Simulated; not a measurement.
# ScAl2N3: what a guessed cell relaxes into, part 2 of 3

Where does this trial cell of ScAl2N3 go when cell and atoms are let free, and does the end survive a random kick?

DFT PBE, scalar-relativistic, plane waves, PAW. The steps go on from the part before.

## 4. Another rough relaxation

The end of the coarse run is made exact in the group found at a tolerance of 0.06 Å and reduced to its primitive cell.

input.yaml reads:

```yaml
crystal:
  lattice:
    - [2.99676928, 0.0, 0.0]
    - [-1.49838464, 2.5952783258, 0.0]
    - [0.0, 0.0, 7.3059338568]
  atoms:
    - { symbol: Sc, position: [0.0, 0.0, 0.0] }
    - { symbol: Al, position: [0.6666666667, 0.3333333333, 0.3395335321] }
    - { symbol: Al, position: [0.3333333333, 0.6666666667, 0.6604664679] }
    - { symbol: "N", position: [0.3333333333, 0.6666666667, 0.1839905037] }
    - { symbol: "N", position: [0.0, 0.0, 0.5] }
    - { symbol: "N", position: [0.6666666667, 0.3333333333, 0.8160094963] }
basis:
  ecutwfc: 420
kpoints:
  mp_grid: { grid: [6, 6, 4] }
hamiltonian:
  xc: pbe
scf:
  occupations: { method: gaussian, width: 0.1 }
  lower_state_search: "off"
output:
  forces: true
  stress: true
  eigenvalues: true
relax:
  adjacent_minimum: "off"
  f_tol: 0.04
  max_steps: 70
  cell: { stress_tol: 0.4 }
```

On the command line:

```sh
$ dft run input.yaml --threads 1 --pin off --max-ram 2560MiB --backend cpu --events-out ev --progress --plain --runs-dir out
```

What it wrote, cut to the lines that bear on the results:

```text
[...]
relax step   2: F+E_penalty+E_count = -4370.94723624 eV  Δ(F+E_penalty+E_count) = -1.699e-9 eV  max|allowed force component| = 2.520e-3 eV/Å  Δτ_max = 0.0000 Å  P = +0.008 GPa  Ω = 56.822 Å³  stress off target by 1.19e-2 GPa  SCF on the basis re-selected at this cell (its energy is not [...]
SCF converged after 7 iterations
Free energy (F): -4370.947236 eV
[...]
E sigma→0 (E₀):  -4370.947236 eV
[...]
    - [0.0, 0.0, 7.3059338568]
  atoms:
    - { symbol: Sc, position: [0.0, 0.0, 0.0] }
    - { symbol: Al, position: [0.6666666666666666, 0.33333333333333337, 0.33953353210000004] }
    - { symbol: Al, position: [0.33333333333333337, 0.6666666666666667, 0.6604664679000001] }
    - { symbol: N, position: [0.33333333333333337, 0.6666666666666667, 0.1839905037] }
    - { symbol: N, position: [0.0, 0.0, 0.5000000000000001] }
    - { symbol: N, position: [0.6666666666666666, 0.33333333333333337, 0.8160094963] }
```

It took 2.4 s on 1 thread of Intel Xeon 6975P-C (Granite Rapids), shared host; peak memory 0.37 GiB.

## 5. Final relaxation

The end of the coarse run is made exact in the group found at a tolerance of 0.06 Å and reduced to its primitive cell.

Changes to input.yaml since step 4:

```diff
@@ -15,3 +15,3 @@
 kpoints:
-  mp_grid: { grid: [6, 6, 4] }
+  mp_grid: { grid: [12, 12, 4] }
 hamiltonian:
@@ -19,4 +19,3 @@
 scf:
-  occupations: { method: gaussian, width: 0.1 }
-  lower_state_search: "off"
+  occupations: { method: gaussian, width: 0.02 }
 output:
@@ -25,6 +24,10 @@
   eigenvalues: true
+  write_density: true
+  write_potential: true
+  elf: true
+  volumetric_format: npy
 relax:
   adjacent_minimum: "off"
-  f_tol: 0.04
-  max_steps: 70
-  cell: { stress_tol: 0.4 }
+  f_tol: 0.01
+  max_steps: 80
+  cell: { stress_tol: 0.05 }
```

On the command line:

```sh
$ dft run input.yaml --threads 1 --pin off --max-ram 2560MiB --backend cpu --events-out ev --progress --plain --runs-dir out
```

What it wrote:

```text
Warning: RAYON_NUM_THREADS=1 ignored (pool sized by the plan → 1); use --threads N
[... 10 set-up lines as earlier in the session ...]
Crystal: 6 atoms, lattice volume = 56.822 Å³
Basis set: ecut = 420 eV, 1057 PW (Γ), exchange–correlation on 48×48×100 points (8 copies of the dense FFT grid, shifted against one another)
Bands: 22, of which v1, the nominal top of the filled ones, is band 16 counted from 1 (15 counted from 0)
[... 1 set-up line as earlier in the session ...]
Space group: P-3m1 (ITA 164), of the structure as read, at distance tolerance 3.8e-5 Å
k-points: 69 of 576
[... 10 set-up lines as earlier in the session ...]
SCF iter   1: F=—  HF=-4370.957666 eV  |F-HF|=—  |Δ(HF+E_count)|=         —  Δρ=2.52e-3  dr2=5.57e-3  ethr=1.77e-3  ⟨swp⟩=7.3  Hψ=8295  notcnv=0  defer=1
preconditioner: auto → none  [insulator: Δε(μ)=1.024 eV  Ē_g=10.925 eV  σ=0.020 eV  W_gap=1.00  n_scr=10 (ndim 8)  ℏωp=24.1 eV  f_vac=0.000  D(μ)=0.00/eV (n_scr^D=0)  ε∞_Penn≈5.9]
SCF iter   2: F=—  HF=-4370.956222 eV  |F-HF|=—  |Δ(HF+E_count)|=   1.44e-3  Δρ=9.69e-4  dr2=3.10e-4  ethr=1.74e-5  ⟨swp⟩=2.5  Hψ=2682  notcnv=0  defer=88
SCF iter   3: F=—  HF=-4370.956269 eV  |F-HF|=—  |Δ(HF+E_count)|=   4.63e-5  Δρ=3.85e-4  dr2=5.04e-5  ethr=9.70e-7  ⟨swp⟩=2.7  Hψ=2385  notcnv=0  defer=88
SCF iter   4: F=—  HF=-4370.956328 eV  |F-HF|=—  |Δ(HF+E_count)|=   5.93e-5  Δρ=7.88e-5  dr2=2.19e-6  ethr=1.57e-7  ⟨swp⟩=2.7  Hψ=2322  notcnv=0  defer=88
SCF iter   5: F=—  HF=-4370.956329 eV  |F-HF|=—  |Δ(HF+E_count)|=   9.86e-7  Δρ=1.98e-5  dr2=1.07e-7  ethr=6.85e-9  ⟨swp⟩=2.0  Hψ=2158  notcnv=0  defer=88
SCF iter   6: F=-4370.956329 eV  HF=-4370.956329 eV  |F-HF|=1.91e-9  |Δ(HF+E_count)|=   9.56e-8  Δρ=3.15e-6  dr2=4.71e-9  ethr=3.13e-10  ⟨swp⟩=11.3  Hψ=8782  notcnv=0
SCF 1 converged in 6 iterations: F = -4370.956329 eV  dr2 = 4.71e-9
relax step   1: F+E_penalty+E_count = -4370.95632922 eV  Δ(F+E_penalty+E_count) = +0.000e0 eV  max|allowed force component| = 1.487e-3 eV/Å  Δτ_max = 0.0000 Å  P = -0.005 GPa  Ω = 56.822 Å³  (6 SCF iters, dr2 threshold 1.00e-7 eV, accepted)
Crystal: 6 atoms, lattice volume = 56.821 Å³
[... 2 set-up lines as earlier in the session ...]
iter 1 solved again at ethr=4.09e-9 eV; its pass at ethr=3.10e-3 eV (dr2=1.31e-6 eV) is discarded
SCF iter   1: F=—  HF=-4370.956293 eV  |F-HF|=—  |Δ(HF+E_count)|=         —  Δρ=6.09e-5  dr2=1.56e-6  ethr=4.09e-9  ⟨swp⟩=2.1  Hψ=9011  notcnv=0
preconditioner: auto → none  [insulator: Δε(μ)=1.074 eV  Ē_g=10.955 eV  σ=0.020 eV  W_gap=1.00  n_scr=10 (ndim 8)  ℏωp=24.1 eV  f_vac=0.000  D(μ)=0.00/eV (n_scr^D=0)  ε∞_Penn≈5.9]
SCF iter   2: F=—  HF=-4370.956326 eV  |F-HF|=—  |Δ(HF+E_count)|=   3.25e-5  Δρ=2.82e-5  dr2=2.24e-7  ethr=4.09e-9  ⟨swp⟩=2.5  Hψ=2299  notcnv=0
SCF iter   3: F=—  HF=-4370.956326 eV  |F-HF|=—  |Δ(HF+E_count)|=  6.37e-12  Δρ=6.24e-6  dr2=2.76e-8  ethr=6.99e-10  ⟨swp⟩=2.0  Hψ=2334  notcnv=0
iter 4 did not close the SCF: its close was put off for the readings that it lacked (scf_convergence_deferred on its scf_iter line)
SCF iter   4: F=-4370.956326 eV  HF=-4370.956326 eV  |F-HF|=4.31e-10  |Δ(HF+E_count)|=   3.13e-9  Δρ=1.87e-6  dr2=6.93e-10  ethr=8.62e-11  ⟨swp⟩=2.0  Hψ=2023  notcnv=0
iter 5 did not close the SCF: its close was put off for the readings that it lacked (scf_convergence_deferred on its scf_iter line)
SCF iter   5: F=-4370.956326 eV  HF=-4370.956326 eV  |F-HF|=1.82e-12  |Δ(HF+E_count)|=  5.55e-10  Δρ=3.30e-7  dr2=2.81e-11  ethr=2.17e-12  ⟨swp⟩=2.0  Hψ=2136  notcnv=0
SCF iter   6: F=-4370.956326 eV  HF=-4370.956326 eV  |F-HF|=0.00e0  |Δ(HF+E_count)|=  1.09e-11  Δρ=6.23e-8  dr2=1.76e-12  ethr=1.00e-12  ⟨swp⟩=4.0  Hψ=6134  notcnv=0
SCF 2 converged in 6 iterations: F = -4370.956326 eV  dr2 = 1.76e-12
relax step   2: F+E_penalty+E_count = -4370.95632551 eV  Δ(F+E_penalty+E_count) = +3.704e-6 eV  max|allowed force component| = 2.218e-3 eV/Å  Δτ_max = 0.0001 Å  P = -0.005 GPa  Ω = 56.821 Å³  energy of the carried Pulay correction = +1.434e-6 eV  (6 SCF iters, rejected (line search))
iter 1 solved again at ethr=1.25e-9 eV; its pass at ethr=3.10e-3 eV (dr2=4.00e-7 eV) is discarded
SCF iter   1: F=—  HF=-4370.956304 eV  |F-HF|=—  |Δ(HF+E_count)|=         —  Δρ=3.52e-5  dr2=4.84e-7  ethr=1.25e-9  ⟨swp⟩=2.4  Hψ=8866  notcnv=0
preconditioner: auto → none  [insulator: Δε(μ)=1.072 eV  Ē_g=10.955 eV  σ=0.020 eV  W_gap=1.00  n_scr=10 (ndim 8)  ℏωp=24.1 eV  f_vac=0.000  D(μ)=0.00/eV (n_scr^D=0)  ε∞_Penn≈5.9]
SCF iter   2: F=—  HF=-4370.956337 eV  |F-HF|=—  |Δ(HF+E_count)|=   3.28e-5  Δρ=1.63e-5  dr2=7.47e-8  ethr=1.25e-9  ⟨swp⟩=2.0  Hψ=2305  notcnv=0
SCF iter   3: F=—  HF=-4370.956337 eV  |F-HF|=—  |Δ(HF+E_count)|=   2.11e-9  Δρ=3.74e-6  dr2=6.70e-9  ethr=2.33e-10  ⟨swp⟩=2.0  Hψ=2323  notcnv=0
SCF iter   4: F=—  HF=-4370.956337 eV  |F-HF|=—  |Δ(HF+E_count)|=  7.24e-10  Δρ=1.07e-6  dr2=2.32e-10  ethr=2.09e-11  ⟨swp⟩=2.0  Hψ=2173  notcnv=0
iter 5 did not close the SCF: its close was put off for the readings that it lacked (scf_convergence_deferred on its scf_iter line)
SCF iter   5: F=-4370.956337 eV  HF=-4370.956337 eV  |F-HF|=1.64e-11  |Δ(HF+E_count)|=  1.67e-10  Δρ=1.73e-7  dr2=2.45e-11  ethr=1.00e-12  ⟨swp⟩=2.1  Hψ=2090  notcnv=0
SCF iter   6: F=-4370.956337 eV  HF=-4370.956337 eV  |F-HF|=9.09e-13  |Δ(HF+E_count)|=  3.64e-12  Δρ=4.63e-8  dr2=7.26e-13  ethr=1.00e-12  ⟨swp⟩=4.0  Hψ=6071  notcnv=0
SCF 3 converged in 6 iterations: F = -4370.956337 eV  dr2 = 7.26e-13
relax step   3: F+E_penalty+E_count = -4370.95633720 eV  Δ(F+E_penalty+E_count) = -7.982e-6 eV  max|allowed force component| = 5.581e-4 eV/Å  Δτ_max = 0.0000 Å  P = -0.003 GPa  Ω = 56.821 Å³  energy of the carried Pulay correction = +2.213e-6 eV  (6 SCF iters, accepted)
Initial wavefunctions: pseudopotential atomic-orbital guess (no wavefunctions were taken with the density)
iter 1 solved again at ethr=1.96e-8 eV; its pass at ethr=3.10e-3 eV (dr2=6.28e-6 eV) is discarded
SCF iter   1: F=—  HF=-4370.956296 eV  |F-HF|=—  |Δ(HF+E_count)|=         —  Δρ=1.94e-6  dr2=7.23e-10  ethr=1.96e-8  ⟨swp⟩=3.0  Hψ=12661  notcnv=0
preconditioner: auto → none  [insulator: Δε(μ)=1.073 eV  Ē_g=10.955 eV  σ=0.020 eV  W_gap=1.00  n_scr=10 (ndim 8)  ℏωp=24.1 eV  f_vac=0.000  D(μ)=0.00/eV (n_scr^D=0)  ε∞_Penn≈5.9]
SCF iter   2: F=—  HF=-4370.956328 eV  |F-HF|=—  |Δ(HF+E_count)|=   3.24e-5  Δρ=1.05e-6  dr2=4.60e-10  ethr=2.26e-12  ⟨swp⟩=3.3  Hψ=3158  notcnv=0
SCF iter   3: F=—  HF=-4370.956328 eV  |F-HF|=—  |Δ(HF+E_count)|=  1.18e-11  Δρ=7.18e-7  dr2=1.01e-10  ethr=1.44e-12  ⟨swp⟩=2.4  Hψ=2192  notcnv=0
iter 4 did not close the SCF: its close was put off for the readings that it lacked (scf_convergence_deferred on its scf_iter line)
SCF iter   4: F=-4370.956328 eV  HF=-4370.956328 eV  |F-HF|=9.09e-12  |Δ(HF+E_count)|=  1.43e-10  Δρ=1.69e-7  dr2=6.29e-12  ethr=1.00e-12  ⟨swp⟩=1.0  Hψ=1518  notcnv=0
iter 5 did not close the SCF: its close was put off for the readings that it lacked (scf_convergence_deferred on its scf_iter line)
SCF iter   5: F=-4370.956328 eV  HF=-4370.956328 eV  |F-HF|=9.09e-13  |Δ(HF+E_count)|=  1.18e-11  Δρ=4.12e-8  dr2=1.01e-12  ethr=1.00e-12  ⟨swp⟩=1.0  Hψ=1518  notcnv=0
iter 6 did not close the SCF: its close was put off for the readings that it lacked (scf_convergence_deferred on its scf_iter line)
SCF iter   6: F=-4370.956328 eV  HF=-4370.956328 eV  |F-HF|=1.82e-12  |Δ(HF+E_count)|=  2.73e-12  Δρ=2.49e-8  dr2=2.88e-13  ethr=1.00e-12  ⟨swp⟩=1.0  Hψ=1518  notcnv=0
iter 7 did not close the SCF: its close was put off for the readings that it lacked (scf_convergence_deferred on its scf_iter line)
SCF iter   7: F=-4370.956328 eV  HF=-4370.956328 eV  |F-HF|=0.00e0  |Δ(HF+E_count)|=  1.82e-12  Δρ=1.26e-8  dr2=6.29e-14  ethr=1.00e-12  ⟨swp⟩=1.0  Hψ=1518  notcnv=0
SCF iter   8: F=-4370.956328 eV  HF=-4370.956328 eV  |F-HF|=9.09e-13  |Δ(HF+E_count)|=  1.82e-12  Δρ=5.22e-9  dr2=7.51e-15  ethr=1.00e-12  ⟨swp⟩=2.7  Hψ=4229  notcnv=0
SCF 4 converged in 8 iterations: F = -4370.956328 eV  dr2 = 7.51e-15
relax step   4: F+E_penalty+E_count = -4370.95632842 eV  Δ(F+E_penalty+E_count) = +8.780e-6 eV  max|allowed force component| = 5.474e-4 eV/Å  Δτ_max = 0.0000 Å  P = -0.003 GPa  Ω = 56.821 Å³  stress off target by 4.10e-3 GPa  SCF on the basis re-selected at this cell (its energy is not comparable with the rows above)  (8 SCF iters)
basis re-selected at this cell: Δ(F+E_penalty+E_count) = +8.780e-6 eV, ΔP = -0.000 GPa vs the last step (what re-selecting the basis moved, of the pressure what is left beyond the Pulay correction that the steps carried, after the strain that the cell walked since its last selection, with what the two solves' SCF thresholds leave and, on support functions, any second-order correction that the steps lacked; it is no measure of the basis error at this ecutwfc). This SCF's stress stands 4.10e-3 GPa from its target on what of the cell is left free (relax.cell.stress_tol is 5.00e-2 GPa) and its largest allowed force component is 5.47e-4 eV/Å (relax.f_tol is 1.00e-2 eV/Å): within both
SCF converged after 8 iterations
Free energy (F): -4370.956328 eV
Harris-Foulkes:  -4370.956328 eV  (|F-HF|=9.09e-13)
Internal energy: -4370.956328 eV  (E = F + TS)
E sigma→0 (E₀):  -4370.956328 eV
Fermi energy:    12.250332 eV
--- Per-component energies (eV) ---
  E_band       = -26.613883
  E_kinetic    = 717.388514
  E_local      = -1494.617128  (includes V_loc(G=0)·N_el)
  E_nonlocal   = 233.191879
  E_hartree    = 561.907628
  E_xc         = -372.307662
  E_vxc        = -427.519377  (∫ρ·V_xc dr)
  E_paw        = -2270.744820  (= ΣΔE_a)
  E_vpaw       = -178.873323  (= ΣTr[D̂ρ^β])
  E_aug_tail   = 0.000293  (compensation charges beyond the density's cutoff)
  E_ewald      = -1745.775033
  E_smearing   = -0.000000  (= −TS)
  E_closure    = -0.000000  (closes the sum)
  Σ components = -4370.956328   (vs F -4370.956328, Δ=0.00e0)
--- Forces (eV/Å), atoms counted from 1 ---
  atom   1  Sc     0.00000000     0.00000000     0.00000000
  atom   2  Al     0.00000000    -0.00000000    -0.00048590
  atom   3  Al    -0.00000000     0.00000000     0.00048590
  atom   4  N     -0.00000000     0.00000000     0.00054742
  atom   5  N     -0.00000000     0.00000000     0.00000000
  atom   6  N      0.00000000    -0.00000000    -0.00054742
  max |Σ_I F_I| component: 4.16e-17 eV/Å
--- Stress (GPa, compression-positive) ---
       -0.004097       0.000000       0.000000
        0.000000      -0.004097       0.000000
        0.000000       0.000000      -0.001740
  P = ⅓ Tr σ = -0.0033 GPa (-0.033 kbar)
--- Band table (eV; the first three rows and the last of 69) ---
  k-point 0: bands = ["-36.5566", "-15.3955", "-14.8725", "-14.8725", "-4.7371", "-2.6329", "-2.3714", "6.1079", "6.9175", "9.7278", "9.7278", "10.5785", "10.5785", "11.4457", "11.4457", "11.7142", "14.4473", "15.1284", "15.1284", "16.7367", "17.2559", "17.2559"]
  k-point 1: bands = ["-36.5567", "-15.3956", "-14.8725", "-14.8725", "-4.6424", "-3.1822", "-1.8544", "5.3573", "8.0251", "9.6922", "9.6922", "10.7013", "10.7013", "11.0233", "11.3436", "11.3436", "14.7009", "15.1439", "15.1439", "16.8397", "17.2860", "17.2860"]
  k-point 2: bands = ["-36.5567", "-15.3958", "-14.8725", "-14.8725", "-4.5144", "-3.5156", "-1.5832", "4.9519", "9.4054", "9.6612", "9.6612", "9.7680", "10.8767", "10.8767", "11.1844", "11.1844", "14.9049", "15.1593", "15.1593", "16.8157", "17.3168", "17.3168"]
  k-point 68: bands = ["-36.4143", "-15.4475", "-15.4475", "-15.1287", "-1.6690", "-1.4251", "-1.4251", "5.5688", "5.5688", "6.2761", "6.9944", "6.9944", "8.4650", "9.2663", "9.2663", "10.1184", "15.6816", "15.6816", "16.3628", "17.4427", "17.4427", "20.6306"]
--- Relaxed structure (3 steps of the walk, 2 accepted, 1 SCFs on fresh bases) ---
  F+E_penalty+E_count = -4370.95632842 eV   max|allowed force component| = 5.474e-4 eV/Å   (the final SCF, on the basis selected at the relaxed cell)
  cell:  # Å, volume = 56.8209 Å³
    - [2.9964382178176368, 0.0, 2.001681009932982e-34]
    - [-1.4982191089088184, 2.5949916175006424, 3.366929159253059e-33]
    - [0.0, 9.759943255206186e-33, 7.307462563762893]
  atoms:
    - { symbol: Sc, position: [4.935094160344432e-36, 3.0920414284277006e-36, 1.3729778182539392e-37] }
    - { symbol: Al, position: [0.6666666666666666, 0.33333333333333337, 0.33953019242963745] }
    - { symbol: Al, position: [0.33333333333333337, 0.6666666666666667, 0.6604698075703624] }
    - { symbol: N, position: [0.33333333333333337, 0.6666666666666667, 0.18398888089509383] }
    - { symbol: N, position: [5.6882215928178265e-36, 3.092041428427654e-36, 0.49999999999999994] }
    - { symbol: N, position: [0.6666666666666666, 0.33333333333333337, 0.816011119104906] }
```

It took 12 s on 1 thread of Intel Xeon 6975P-C (Granite Rapids), shared host; peak memory 0.41 GiB.

Step by step:

| step | E - E(step 1) (eV/cell) | largest force component (eV/Å) | pressure (GPa) | volume (Å³) |
| --- | --- | --- | --- | --- |
| 1 | 0.0000 | 0.0015 | -0.01 | 56.82 |
| 2 | 0.0000 | 0.0022 | 0.00 | 56.82 |
| 3 | 0.0000 | 0.0006 | 0.00 | 56.82 |
| 4 | 0.0000 | 0.0005 | 0.00 | 56.82 |

Step 1 is the start. Step 4 repeats the geometry before it on a plane-wave basis chosen anew for that cell, so its energy need not be comparable with the rows above. Step 2 was tried and not accepted.

|  | before | after | change |
| --- | --- | --- | --- |
| a (Å) | 2.997 | 2.996 | 0.0 % |
| b (Å) | 2.997 | 2.996 | 0.0 % |
| c (Å) | 7.306 | 7.307 | 0.0 % |
| volume (Å³/atom) | 9.47 | 9.47 | 0.0 % |
| shortest distance (Å) | 2.070 | 2.070 | 0.0 % |
| space group (0.01 Å) | P-3m1 | P-3m1 | same |

The run keeps the 12 symmetry operations of the start, so it could not have lowered the symmetry.

Density in a lattice plane of the grid's cell (edges 3.00 and 7.31 Å, at 0.000 of the third edge), which holds Sc and N.

Values in e/Å³, 12 rows by 6 columns:
```
3.06 1.28 0.28 0.29 0.28 1.28
0.14 0.19 0.41 0.63 0.41 0.19
0.10 0.15 0.35 0.53 0.35 0.15
0.22 0.21 0.21 0.21 0.21 0.21
1.66 0.91 0.31 0.18 0.31 0.91
3.57 2.23 0.43 0.20 0.43 2.23
1.66 0.91 0.31 0.18 0.31 0.91
0.22 0.21 0.21 0.21 0.21 0.21
0.10 0.15 0.35 0.53 0.35 0.15
0.14 0.19 0.41 0.63 0.41 0.19
3.06 1.28 0.28 0.29 0.28 1.28
7.37 4.53 0.34 0.15 0.34 4.53
```
Columns run along the first of these edges and rows up along the second, over one cell in 6 and 12 even steps from the bottom left corner. Atoms in the plane (fractional): Sc at (0.00, 0.00), N at (0.00, 0.50).

ELF in the same plane.

Ten even steps from '0' (0.00) to '9' (0.82):
```
6882121288
7622575226
0015898510
0136999631
0126999621
1113676311
5542222245
9986313689
6898424898
0598424895
6898424898
9986313689
5542222245
1113676311
0126999621
0136999631
0015898510
7622575226
6882121288
0494010494
```
Columns run along the first of these edges and rows up along the second, over one cell in 10 and 20 even steps from the bottom left corner. Atoms in the plane (fractional): Sc at (0.00, 0.00), N at (0.00, 0.50).

Both are smooth fields of the valence electrons: close to the nuclei they are not physical.

Maxima of ELF outside the ion cores: 0.85 on the N–Al line, 0.7 Å from N; 0.84 in the shell around N, 0.7 Å from N; 0.84 beside N, off the lines to its neighbours, 0.8 Å from N.

## 6. Variant: occupations.width 0.2, chi_scale 0.0, scf.algorithm direct_min

input.yaml reads:

```yaml
crystal:
  lattice:
    - [2.9964382178, 0.0, 0.0]
    - [-1.4982191089, 2.5949916175, 0.0]
    - [0.0, 0.0, 7.3074625638]
  atoms:
    - { symbol: Sc, position: [0.0, 0.0, 0.0] }
    - { symbol: Al, position: [0.6666666667, 0.3333333333, 0.3395301924] }
    - { symbol: Al, position: [0.3333333333, 0.6666666667, 0.6604698076] }
    - { symbol: "N", position: [0.3333333333, 0.6666666667, 0.1839888809] }
    - { symbol: "N", position: [0.0, 0.0, 0.5] }
    - { symbol: "N", position: [0.6666666667, 0.3333333333, 0.8160111191] }
basis:
  ecutwfc: 420
kpoints:
  mp_grid: { grid: [12, 12, 4] }
hamiltonian:
  xc: pbe
scf:
  occupations: { method: gaussian, width: 0.2 }
  initial_density: { chi_scale: 0.0 }
  algorithm: direct_min
output:
  forces: true
  eigenvalues: true
  stress: true
```

On the command line:

```sh
$ dft run input.yaml --threads 1 --pin off --max-ram 2560MiB --backend cpu --events-out ev --progress --plain --runs-dir out
```

What it wrote, cut to the lines that bear on the results:

```text
Warning: RAYON_NUM_THREADS=1 ignored (pool sized by the plan → 1); use --threads N
[...]
[... 5 set-up lines as earlier in the session ...]
[...]
Crystal: 6 atoms, lattice volume = 56.821 Å³
[...]
  atom   3  Al     0.00000000     0.00000000     0.00051765
  atom   4  N     -0.00000000     0.00000000     0.00064064
  atom   5  N      0.00000000     0.00000000     0.00000000
  atom   6  N      0.00000000    -0.00000000    -0.00064064
[...]
--- Stress (GPa, compression-positive) ---
       -0.004121      -0.000000       0.000000
        0.000000      -0.004121      -0.000000
        0.000000      -0.000000      -0.001650
  P = ⅓ Tr σ = -0.0033 GPa (-0.033 kbar)
--- Band table (eV; the first three rows and the last of 69) ---
[... band rows left out ...]
[...]
```

Run time: 13 s. Hardware: 1 thread of Intel Xeon 6975P-C (Granite Rapids), shared host; peak memory 0.47 GiB.

```tsv
run	ending	energy change	pressure (GPa)	gap (eV)	force (eV/Å)	cycles	time
step 5	converged	0	0.0	1.07	0.00	-	12 s
variant	converged	0.0 meV/atom (σ→0)	0.0	1.07	0.00	9	13 s
```

Changing the smearing, start and solver hardly moves the energy: 0.0 meV/atom.

## 7. Reference for the kick test

input.yaml reads:

```yaml
crystal:
  lattice:
    - [1.4982191089, -2.5949916175, 0.0]
    - [-4.4946573267, -2.5949916175, 0.0]
    - [0.0, 0.0, -7.3074625638]
  atoms:
    - { symbol: Sc, position: [1.0, 1.0, 1.0] }
    - { symbol: Sc, position: [0.5, 0.5, 1.0] }
    - { symbol: Al, position: [1.0, 0.6666666667, 0.6604698076] }
    - { symbol: Al, position: [0.5, 0.1666666667, 0.6604698076] }
    - { symbol: Al, position: [0.5, 0.8333333333, 0.3395301924] }
    - { symbol: Al, position: [1.0, 0.3333333333, 0.3395301924] }
    - { symbol: "N", position: [0.5, 0.8333333333, 0.8160111191] }
    - { symbol: "N", position: [1.0, 0.3333333333, 0.8160111191] }
    - { symbol: "N", position: [1.0, 1.0, 0.5] }
    - { symbol: "N", position: [0.5, 0.5, 0.5] }
    - { symbol: "N", position: [1.0, 0.6666666667, 0.1839888809] }
    - { symbol: "N", position: [0.5, 0.1666666667, 0.1839888809] }
basis:
  ecutwfc: 420
kpoints:
  mp_grid: { grid: [4, 4, 2] }
hamiltonian:
  xc: pbe
scf:
  occupations: { method: gaussian, width: 0.1 }
  lower_state_search: "off"
output:
  forces: true
  stress: true
  eigenvalues: true
```

On the command line:

```sh
$ dft run input.yaml --threads 1 --pin off --max-ram 2560MiB --backend cpu --events-out ev --progress --plain --runs-dir out
```

What it wrote, cut to the lines that bear on the results:

```text
Warning: RAYON_NUM_THREADS=1 ignored (pool sized by the plan → 1); use --threads N
[...]
[... 5 set-up lines as earlier in the session ...]
[...]
Crystal: 12 atoms, lattice volume = 113.642 Å³
[...]
  atom   5  Al    -0.00210949    -0.00121791    -0.00581218
  atom   6  Al    -0.00210949    -0.00121791    -0.00581218
  atom   7  N     -0.00431089    -0.00248889    -0.00654358
  atom   8  N     -0.00431089    -0.00248889    -0.00654358
[...]
--- Stress (GPa, compression-positive) ---
       -0.035376      -0.326191      -0.006016
       -0.326191       0.341276      -0.003473
       -0.006019      -0.003475      -0.207825
  P = ⅓ Tr σ = 0.0327 GPa (0.327 kbar)
--- Band table (eV; the first three rows and the last of 18) ---
[...]
```

Wall time 2.6 s (1 thread of Intel Xeon 6975P-C (Granite Rapids), shared host); peak memory 0.41 GiB.

The cell holds 12 atoms, 2 times the relaxed one.

(Continued in part 3 of 3.)
